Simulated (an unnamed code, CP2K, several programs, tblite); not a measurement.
Energy against volume for Mg₂C (antifluorite), at fixed shape and fractional coordinates, computed by several methods (PBE and r2SCAN, where shown, with plane waves in the unnamed code); the cell shown is that of r2SCAN. The symmetry is Fm-3m (No. 225, cubic); conventional cell a = 5.422 Å, 13.28 Å³ an atom. C is surrounded by 8 Mg at 2.35 Å; Mg is surrounded by 4 C at 2.35 Å. Spin-unpolarised throughout. Whether this structure exists isn't addressed. Energies count from each curve's lowest point; fits are third-order Birch-Murnaghan.

```cif
data_structure
_symmetry_space_group_name_H-M 'P 1'
_symmetry_Int_Tables_number 1
_cell_length_a 3.8339
_cell_length_b 3.8339
_cell_length_c 3.8339
_cell_angle_alpha 60.000
_cell_angle_beta 60.000
_cell_angle_gamma 60.000
_cell_volume 39.85
loop_
_atom_site_label
_atom_site_type_symbol
_atom_site_fract_x
_atom_site_fract_y
_atom_site_fract_z
_atom_site_occupancy
C1 C 0.00000 0.00000 0.00000 1
Mg1 Mg 0.25000 0.25000 0.25000 1
Mg2 Mg 0.75000 0.75000 0.75000 1
```

GFN1-xTB (tblite), on the shape of the cell shown, as a cluster of 96 atoms at the zone centre:

| V (Å³/atom) | E (meV/atom) |
| --- | --- |
| 11.688 | 301.62 |
| 12.485 | 190.32 |
| 13.282 | 107.20 |
| 14.079 | 49.09 |
| 14.876 | 0.00 |

This method gives a far smaller gap than DFT in a full basis, or none.
The lowest point is an end point, so the minimum isn't bracketed.

Q: PBE, on the shape of its own relaxed cell, gives
```tsv
V (Å³/atom)	E (meV/atom)
12.748	15.18
13.155	3.57
13.562	0.00
13.969	3.39
14.376	12.74
```
What equilibrium volume and bulk modulus follow?

A: V₀ = 13.56 Å³ an atom and B₀ = 91 GPa.

Q: r2SCAN, on the shape of its own relaxed cell, gives
```tsv
V (Å³/atom)	E (meV/atom)
12.485	16.25
12.884	3.85
13.282	0.00
13.681	3.51
14.079	13.36
```
What equilibrium volume and bulk modulus follow?

A: V₀ = 13.28 Å³ an atom and B₀ = 98 GPa.

PBE/SZV (CP2K), on the shape of the cell shown:

| V (Å³/atom) | E (meV/atom) |
| --- | --- |
| 11.688 | 377.63 |
| 12.485 | 237.68 |
| 13.282 | 143.75 |
| 14.079 | 64.50 |
| 14.876 | 0.00 |

This method gives a far smaller gap than DFT in a full basis, or none.
The lowest point is an end point, so the minimum isn't bracketed.

PBE/DZVP (CP2K), on the shape of the cell shown:
```csv
V (Å³/atom),E (meV/atom)
11.688,112.77
12.485,33.41
13.282,6.20
14.079,0.00
14.876,17.28
```
The points scatter about a smooth fit, a numerical artefact, so no fit is quoted.

Wall times, where recorded: PBE single point in the unnamed code (5 runs, 3 atoms), 0.38 to 0.43 s each on 2 threads; r2SCAN single point in the unnamed code (5 runs, 3 atoms), 0.9 to 0.99 s each on 2 threads. They ran on AMD EPYC 7R43 (Zen 3). Each time covers all that its run computed. The hosts were shared, and the unnamed code was a development build.
